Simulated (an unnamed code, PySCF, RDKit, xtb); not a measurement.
# Solving C2H2FGa, step by step, part 2 of 2

Given the formula C2H2FGa and nothing else, which arrangement of the atoms is the most stable in the gas at 1000 K, and what are its properties?

xtb, the unnamed code and PySCF; isolated molecules. The steps go on from the part before.

## Step 12: Density, orbitals and dipole (PBE0/def2-TZVPD)

File input.yaml:

```yaml
crystal:
  periodic: [false, false, false]
  atoms:
    - {symbol: C, position_ang: [-0.468041, -0.586813, 0.806629]}
    - {symbol: C, position_ang: [-0.859547, -0.588259, 1.957944]}
    - {symbol: F, position_ang: [-0.578507, 0.550607, -2.058198]}
    - {symbol: Ga, position_ang: [0.176180, -0.620822, -0.985843]}
    - {symbol: H, position_ang: [1.267733, -1.537430, -1.615234]}
    - {symbol: H, position_ang: [-1.208939, -0.583202, 2.967553]}
basis:
  gaussian: {orbitals: def2-TZVPD}
hamiltonian: {xc: {name: PBE0}}
output: {forces: true, orbitals: {seedname: orbitals}}
```

On the command line:

```
dft run input.yaml --threads 1 --pin off --max-ram 2610MiB --events-out events.jsonl --progress --plain --runs-dir runs
```

Standard output (excerpt; [...] marks lines left out):

```text
Warning: RAYON_NUM_THREADS=1 ignored (pool sized by the plan → 1); use --threads N
Functional definition: PBE0
  name "PBE0"
[...]
1071 factors; their error is unknown
[...]
mean field -57190.44856999 eV, -2101.7102198689 hartree, gradient 1.6e-5 eV, S^2 0.000000; 0 other end points of the search recorded, 0 dependent functions left out
[...]
reference -57190.44860753 eV, -2101.7102212482 hartree; 27, 27 occupied and 159, 159 virtual orbitals, 1071 factors
Total energy: -57190.44860753 eV, -2101.7102212482 hartree
Atom 0 at    -0.468041    -0.586813     0.806629 Å, force    -0.251560     0.020049     0.681196 eV/Å
Atom 1 at    -0.859547    -0.588259     1.957944 Å, force     0.253825    -0.001434    -0.739958 eV/Å
Atom 2 at    -0.578507     0.550607    -2.058198 Å, force     0.057770    -0.092846     0.091125 eV/Å
Atom 3 at     0.176180    -0.620822    -0.985843 Å, force     0.062801    -0.049205    -0.046599 eV/Å
Atom 4 at     1.267733    -1.537430    -1.615234 Å, force    -0.142263     0.125511     0.065257 eV/Å
Atom 5 at    -1.208939    -0.583202     2.967553 Å, force     0.019427    -0.002075    -0.051021 eV/Å
Dipole moment:     0.168722    -0.313164     0.383522 e Å
```

Wall time 13 s (1 thread of Intel Xeon at 2.50GHz (Skylake/Cascade Lake), shared host).

## Step 13: Frequencies after a tight-binding relaxation (GFN2-xTB)

File start.xyz:

```xyz
6
c111
C     -0.468041    -0.586813     0.806629
C     -0.859547    -0.588259     1.957944
F     -0.578507     0.550607    -2.058198
Ga     0.176180    -0.620822    -0.985843
H      1.267733    -1.537430    -1.615234
H     -1.208939    -0.583202     2.967553
```

On the command line:

```
xtb start.xyz --gfn 2 --ohess tight
```

Standard output (excerpt; [...] marks lines left out):

```text
* xtb version 6.7.1
[...]
          :  # basis functions                  24          :
[...]
          :  # electrons                        20          :
[...]
          :  Hamiltonian                  GFN2-xTB          :
[...]
          :  net charge                          0          :
          :  unpaired electrons                  0          :
[...]
   *** convergence criteria satisfied after 11 iterations ***
[...]
   *** GEOMETRY OPTIMIZATION CONVERGED AFTER 11 ITERATIONS ***
[...]
   *** convergence criteria satisfied after 3 iterations ***
[...]
         ::                     SUMMARY                     ::
         :::::::::::::::::::::::::::::::::::::::::::::::::::::
         :: total energy             -11.199638054314 Eh    ::
         :: gradient norm              0.000195087632 Eh/a0 ::
         :: HOMO-LUMO gap              5.023946596564 eV    ::
         ::.................................................::
         :: SCC energy               -11.345086265627 Eh    ::
         :: -> isotropic ES            0.033820464824 Eh    ::
         :: -> anisotropic ES          0.000126593009 Eh    ::
         :: -> anisotropic XC          0.007359812622 Eh    ::
         :: -> dispersion             -0.002535705017 Eh    ::
         :: repulsion energy           0.145448211314 Eh    ::
         :: add. restraining           0.000000000000 Eh    ::
         :: total charge               0.000000000000 e     ::
         :::::::::::::::::::::::::::::::::::::::::::::::::::::
[...]
        10        2.0000           -0.4440216             -12.0824 (HOMO)
        11                         -0.2593949              -7.0585 (LUMO)
[...]
     #   Z          covCN         q      C6AA      α(0)
     1   6 C        1.847    -0.052    32.551     9.216
     2   6 C        1.910    -0.046    32.340     9.184
     3   9 F        0.693    -0.261    11.899     4.073
     4  31 Ga       2.471     0.242   212.589    32.698
     5   1 H        0.909     0.013     2.847     2.639
     6   1 H        0.928     0.104     1.753     2.070
[...]
          | TOTAL ENERGY              -11.199638054312 Eh   |
          | TOTAL ENTHALPY            -11.167959407348 Eh   |
          | TOTAL FREE ENERGY         -11.204936708551 Eh   |
          | GRADIENT NORM               0.000195097367 Eh/α |
[...]
```

## Step 14: Electronic excitations (TD-B3LYP/def2-SVPD)

An in-house driver calls PySCF's response routines at TD-B3LYP/def2-SVPD; it has no typed input.

Standard output:

```text
coarse grid: 28024 points
cycle   1  E = -2101.6363862051  dE = -2.369e-01  |g| = 8.673e-01  |ddm| = 6.333e+00
cycle   2  E = -2101.2591840820  dE =  3.772e-01  |g| = 1.743e+00  |ddm| = 2.971e+00
cycle   3  E = -2101.7519691247  dE = -4.928e-01  |g| = 2.575e-01  |ddm| = 1.855e+00
cycle   4  E = -2101.7636487485  dE = -1.168e-02  |g| = 5.430e-02  |ddm| = 3.450e-01
cycle   5  E = -2101.7639512605  dE = -3.025e-04  |g| = 2.520e-02  |ddm| = 7.587e-02
cycle   6  E = -2101.7641043017  dE = -1.530e-04  |g| = 7.711e-03  |ddm| = 3.447e-02
cycle   7  E = -2101.7641191693  dE = -1.487e-05  |g| = 1.330e-03  |ddm| = 1.103e-02
cycle   8  E = -2101.7641195008  dE = -3.316e-07  |g| = 3.427e-04  |ddm| = 1.899e-03
final grid: 58056 points
cycle   9  E = -2101.7640666537  dE = -1.948e-08  |g| = 4.380e-04  |ddm| = 2.511e-03
cycle  10  E = -2101.7640665992  dE =  5.452e-08  |g| = 6.263e-04  |ddm| = 1.475e-03
cycle  11  E = -2101.7640667052  dE = -1.060e-07  |g| = 1.830e-04  |ddm| = 8.684e-04
cycle  12  E = -2101.7640667138  dE = -8.587e-09  |g| = 1.969e-05  |ddm| = 2.162e-04
cycle  13  E = -2101.7640667139  dE = -6.003e-11  |g| = 8.788e-06  |ddm| = 2.484e-05
converged SCF energy = -2101.7640667139

Static polarisability (au): isotropic 48.309, principal 34.912 41.620 68.395

Singlet excitations
state   eV       nm        f      main configurations
  1   4.8819    254.0   0.00063   H->L 0.98
  2   5.4682    226.7   0.04645   H-1->L 0.82, H->L+1 0.12
  3   6.1645    201.1   0.00963   H-2->L 0.98
  4   6.3645    194.8   0.00019   H-1->L+1 0.79, H-1->L+2 0.17
  5   7.0219    176.6   0.06420   H->L+1 0.66, H->L+2 0.24
  6   7.2278    171.5   0.01030   H-1->L+2 0.79, H-1->L+1 0.18
  7   7.3473    168.7   0.14055   H->L+2 0.54, H-1->L+4 0.26
  8   7.5179    164.9   0.01610   H-4->L 0.94

Triplet excitations (Tamm-Dancoff, eV): 4.4310 4.6178 5.2919
```

The roots found:

```tsv
excited state	energy (eV)	strength
1	4.882	0.0006
2	5.468	0.0464
3	6.165	0.0096
4	6.364	0.0002
5	7.022	0.0642
6	7.228	0.0103
7	7.347	0.1406
8	7.518	0.0161
```

## Step 15: NMR shieldings (GIAO PBE0/pcSseg-1)

An in-house driver calls PySCF's response routines at GIAO PBE0/pcSseg-1; it has no typed input.

Standard output:

```text
coarse grid: 28024 points
cycle   1  E = -2101.2601542612  dE = -2.727e-01  |g| = 1.192e+00  |ddm| = 2.582e+00
cycle   2  E = -2100.9398699359  dE =  3.203e-01  |g| = 1.878e+00  |ddm| = 1.764e+00
cycle   3  E = -2101.4030925633  dE = -4.632e-01  |g| = 3.164e-01  |ddm| = 1.181e+00
cycle   4  E = -2101.4179276559  dE = -1.484e-02  |g| = 7.591e-02  |ddm| = 2.119e-01
cycle   5  E = -2101.4184272489  dE = -4.996e-04  |g| = 2.997e-02  |ddm| = 5.414e-02
cycle   6  E = -2101.4186341367  dE = -2.069e-04  |g| = 8.935e-03  |ddm| = 2.267e-02
cycle   7  E = -2101.4186527936  dE = -1.866e-05  |g| = 1.556e-03  |ddm| = 6.312e-03
cycle   8  E = -2101.4186533191  dE = -5.256e-07  |g| = 3.406e-04  |ddm| = 1.438e-03
final grid: 58056 points
cycle   9  E = -2101.4185949924  dE = -1.689e-08  |g| = 4.834e-04  |ddm| = 8.759e-04
cycle  10  E = -2101.4185949218  dE =  7.065e-08  |g| = 7.451e-04  |ddm| = 9.283e-04
cycle  11  E = -2101.4185950458  dE = -1.240e-07  |g| = 1.656e-04  |ddm| = 5.375e-04
cycle  12  E = -2101.4185950528  dE = -7.016e-09  |g| = 2.507e-05  |ddm| = 1.217e-04
cycle  13  E = -2101.4185950530  dE = -1.228e-10  |g| = 5.370e-06  |ddm| = 1.725e-05
converged SCF energy = -2101.4185950530

GIAO shielding tensors (ppm)
atom      isotropic    diamagn.    paramagn.     s11        s22        s33       span
  0 C       93.387     262.620    -169.233     -4.294     -3.741    288.196    292.490
  1 C       80.881     259.593    -178.713     -9.729     -3.914    256.286    266.015
  2 F      288.101     475.481    -187.380    103.291    332.540    428.473    325.182
  3 Ga    1446.066    2637.397   -1191.331   1298.495   1339.017   1700.687    402.192
  4 H       26.018      26.080      -0.062     20.151     20.465     37.437     17.286
  5 H       29.263      31.559      -2.296     24.142     24.245     39.403     15.261
```

Isotropic shieldings, averaged over atoms that the bond graph makes equivalent (absolute, not shifts):

```tsv
atoms	shielding (ppm)
C1	93.4
C2	80.9
F3	288.1
Ga4	1446.1
H5	26.02
H6	29.26
```

## Step 16: The cation at the same geometry (PBE0/def2-TZVPD)

File input.yaml:

```yaml
crystal:
  periodic: [false, false, false]
  atoms:
    - symbol: C
      position_ang: [-0.468041, -0.586813, 0.806629]
    - symbol: C
      position_ang: [-0.859547, -0.588259, 1.957944]
    - symbol: F
      position_ang: [-0.578507, 0.550607, -2.058198]
    - symbol: Ga
      position_ang: [0.176180, -0.620822, -0.985843]
    - symbol: H
      position_ang: [1.267733, -1.537430, -1.615234]
    - symbol: H
      position_ang: [-1.208939, -0.583202, 2.967553]
basis:
  gaussian: {orbitals: def2-TZVPD}
total_charge: 1
magnetization: {spin_polarized: true, initial_magnetization: 1}
hamiltonian: {xc: {name: PBE0}}
```

On the command line:

```
dft run input.yaml --threads 1 --pin off --max-ram 2610MiB --events-out events.jsonl --progress --plain --runs-dir runs
```

Standard output:

```text
Warning: RAYON_NUM_THREADS=1 ignored (pool sized by the plan → 1); use --threads N
Functional definition: PBE0
  name "PBE0"
  parameter a = 0.25
  parameter kappa = 0.804
  parameter beta = 0.06672455060314922
  exchange = (1 - a)*pbe_x(kappa = kappa, mu = beta*pi^2/3) + a*exact_x
  correlation = pbe_c(beta = beta)
1071 factors; their error is unknown
mean field evaluation 1: about -57159.4482 eV, gradient 6.9e1 eV
mean field evaluation 2: about -57031.2869 eV, gradient 1.8e2 eV
mean field evaluation 4: about -57170.5330 eV, gradient 4.3e1 eV
mean field evaluation 8: about -57179.3812 eV, gradient 7.5e-1 eV
mean field evaluation 16: about -57179.5600 eV, gradient 1.5e-2 eV
mean field evaluation 32: about -57179.5600 eV, gradient 1.3e-5 eV
mean field -57179.56004079 eV, -2101.3100738013 hartree, gradient 1.2e-5 eV, S^2 0.755215; 4 other end points of the search recorded, 0 dependent functions left out
reference -57179.56007583 eV, -2101.3100750889 hartree; 27, 26 occupied and 159, 160 virtual orbitals, 1071 factors
Total energy: -57179.56007583 eV, -2101.3100750889 hartree
```

It took 82 s on 1 thread of Intel Xeon at 2.50GHz (Skylake/Cascade Lake), shared host; peak memory 0.73 GiB.

Difference from the parent: 10.89 eV.

## Step 17: The anion at the same geometry (PBE0/def2-TZVPD)

input.yaml, as its differences from that of step 16:

```diff
@@ -16,5 +16,11 @@
 basis:
-  gaussian: {orbitals: def2-TZVPD}
-total_charge: 1
-magnetization: {spin_polarized: true, initial_magnetization: 1}
-hamiltonian: {xc: {name: PBE0}}
+  gaussian:
+    orbitals: def2-TZVPD
+total_charge: -1
+magnetization:
+  spin_polarized: true
+  initial_magnetization: 1
+hamiltonian:
+  xc: pbe0
+scf:
+  lower_state_search: off
```

On the command line:

```
dft run input.yaml --threads 1 --pin off --max-ram 2610MiB --events-out events.jsonl --progress --plain --runs-dir runs
```

Standard output (excerpt; [...] marks lines left out):

```text
Warning: RAYON_NUM_THREADS=1 ignored (pool sized by the plan → 1); use --threads N
Functional definition: PBE0
  name "PBE0"
[...]
1071 factors; their error is unknown
[...]
mean field -57190.66242001 eV, -2101.7180787122 hartree, gradient 7.1e-6 eV, S^2 0.757569; 0 other end points of the search recorded, 0 dependent functions left out
reference -57190.66245935 eV, -2101.7180801576 hartree; 28, 27 occupied and 158, 159 virtual orbitals, 1071 factors
Total energy: -57190.66245935 eV, -2101.7180801576 hartree
Checks for a lower state left out: stability, starts, cluster_reference, orbital_swaps, neighbouring_geometries, increment
```

Run time: 17 s. Hardware: 1 thread of Intel Xeon at 2.50GHz (Skylake/Cascade Lake), shared host.

Parent less the species with the added electron: 0.21 eV.

## Step 18: The triplet at the same geometry (PBE0/def2-TZVPD)

File input.yaml:

```yaml
crystal:
  periodic: [false, false, false]
  atoms:
    - {symbol: C, position_ang: [-0.468041, -0.586813, 0.806629]}
    - {symbol: C, position_ang: [-0.859547, -0.588259, 1.957944]}
    - {symbol: F, position_ang: [-0.578507, 0.550607, -2.058198]}
    - {symbol: Ga, position_ang: [0.176180, -0.620822, -0.985843]}
    - {symbol: H, position_ang: [1.267733, -1.537430, -1.615234]}
    - {symbol: H, position_ang: [-1.208939, -0.583202, 2.967553]}
basis:
  gaussian: {orbitals: def2-TZVPD}
magnetization: {spin_polarized: true, initial_magnetization: 2}
hamiltonian: {xc: pbe0}
```

On the command line:

```
dft run input.yaml --threads 1 --pin off --max-ram 2610MiB --events-out events.jsonl --progress --plain --runs-dir runs
```

Standard output:

```text
Warning: RAYON_NUM_THREADS=1 ignored (pool sized by the plan → 1); use --threads N
Functional definition: PBE0
  name "PBE0"
  parameter a = 0.25
  parameter kappa = 0.804
  parameter beta = 0.06672455060314922
  exchange = (1 - a)*pbe_x(kappa = kappa, mu = beta*pi^2/3) + a*exact_x
  correlation = pbe_c(beta = beta)
1071 factors; their error is unknown
mean field evaluation 1: about -57168.8400 eV, gradient 5.4e1 eV
mean field evaluation 2: about -57033.7511 eV, gradient 1.3e2 eV
mean field evaluation 4: about -57179.1441 eV, gradient 3.4e1 eV
mean field evaluation 8: about -57185.7352 eV, gradient 9.3e-1 eV
mean field evaluation 16: about -57185.9218 eV, gradient 3.1e-3 eV
mean field evaluation 32: about -57185.9218 eV, gradient 2.9e-5 eV
mean field -57185.92182944 eV, -2101.5438652218 hartree, gradient 8.3e-6 eV, S^2 2.007129; 2 other end points of the search recorded, 0 dependent functions left out
reference -57185.92186783 eV, -2101.5438666328 hartree; 28, 26 occupied and 158, 160 virtual orbitals, 1071 factors
Total energy: -57185.92186783 eV, -2101.5438666328 hartree
```

Run time: 86 s. Hardware: 1 thread of Intel Xeon at 2.50GHz (Skylake/Cascade Lake), shared host; peak memory 0.73 GiB.

It lies 4.53 eV above the singlet.

## Step 19: Stability of the closed-shell solution (PBE0/def2-SVP)

File job.py:

```python
# C#[C][GaH][F]
from pyscf import gto, dft

system = gto.Mole()
system.atom = '''
C       -0.468041      -0.586813       0.806629
C       -0.859547      -0.588259       1.957944
F       -0.578507       0.550607      -2.058198
Ga       0.176180      -0.620822      -0.985843
H        1.267733      -1.537430      -1.615234
H       -1.208939      -0.583202       2.967553
'''
system.basis = 'def2-svp'
system.max_memory = 1860
system.verbose = 3
system.build()

myscf = dft.RKS(system)
myscf.xc = 'pbe0'
myscf = myscf.density_fit(auxbasis='def2-universal-jkfit')
myscf.max_cycle = 100
myscf.grids.level = 3
myscf.kernel()
if not myscf.converged:
    myscf = myscf.newton().run(myscf.mo_coeff, myscf.mo_occ)

e_tot = myscf.e_tot
print('E(%s) = %.9f' % ('PBE0', e_tot))
mo_i, mo_e, stable_i, stable_e = myscf.stability(internal=True, external=True, return_status=True)
print('stable: internal', stable_i, 'external', stable_e)
```

On the command line:

```
OMP_NUM_THREADS=1 python job.py
```

Standard output:

```text
converged SCF energy = -2101.24949355616
E(PBE0) = -2101.249493556
<class 'pyscf.df.df_jk.DFRKS'> wavefunction is stable in the internal stability analysis
<class 'pyscf.df.df_jk.DFRKS'> wavefunction is stable in the real -> complex stability analysis
<class 'pyscf.df.df_jk.DFRKS'> wavefunction is stable in the RHF/RKS -> UHF/UKS stability analysis
stable: internal True external True
```

## Step 20: Outcome

This closing draws on all 2 parts.

| quantity | value |
| --- | --- |
| lowest structure found | C#[C][GaH][F], singlet, Cs |
| next finalist | F/C=[CH]\[Ga], singlet, 24.0 kcal/mol higher in G |
| share at equilibrium, among the finalists | 100.0 % |
| funnel | 39 starts, 18 minima at GFN2-xTB, 10 screening runs, 4 relaxed, 4 ranked |
| harmonic wavenumbers, lowest and highest (B3LYP/6-31G*) | 127 and 3475 cm⁻¹ |
| rotational constants, same geometry | 0.499, 0.09525, 0.07999 cm⁻¹ |
| dipole moment (PBE0/def2-TZVPD) | 2.51 D |
| HOMO energy (PBE0/def2-TZVPD) | -8.57 eV |
| LUMO energy (PBE0/def2-TZVPD) | -1.90 eV |
| HOMO–LUMO gap (PBE0/def2-TZVPD) | 6.67 eV |
| lowest excitation (TD-B3LYP/def2-SVPD) | 4.88 eV (f = 0.001) |
| strongest of the states computed, same level | 7.35 eV (f = 0.141) |
| lowest triplet excitation, same level, Tamm-Dancoff | 4.43 eV |
| vertical ionisation energy | 10.89 eV |
| vertical electron affinity | 0.21 eV |
| vertical triplet less singlet | +4.53 eV |

In words: `C#[C][GaH][F]` comes out lowest. The margin of 24.0 kcal/mol over the next finalist is beyond the usual error of the last level; it says nothing of structures that weren't ranked. B3LYP/6-31G*, HF/def2-TZVP and MP2/def2-TZVP already put its bonding pattern lowest among the structures in one piece. One minimum inside the window was never screened. A loose complex, c122a, lay +4.6 kcal/mol from the best structure in one piece at the screening level; it was neither relaxed nor ranked, and may be the true minimum. The search is not exhaustive (a finite list of starts, one conformer a finalist), so a lower isomer can't be ruled out. Patterns outside the rules of the enumeration were met only by chance. The lowest isomer need not be the one that is made and kept in a bottle, which depends on barriers.
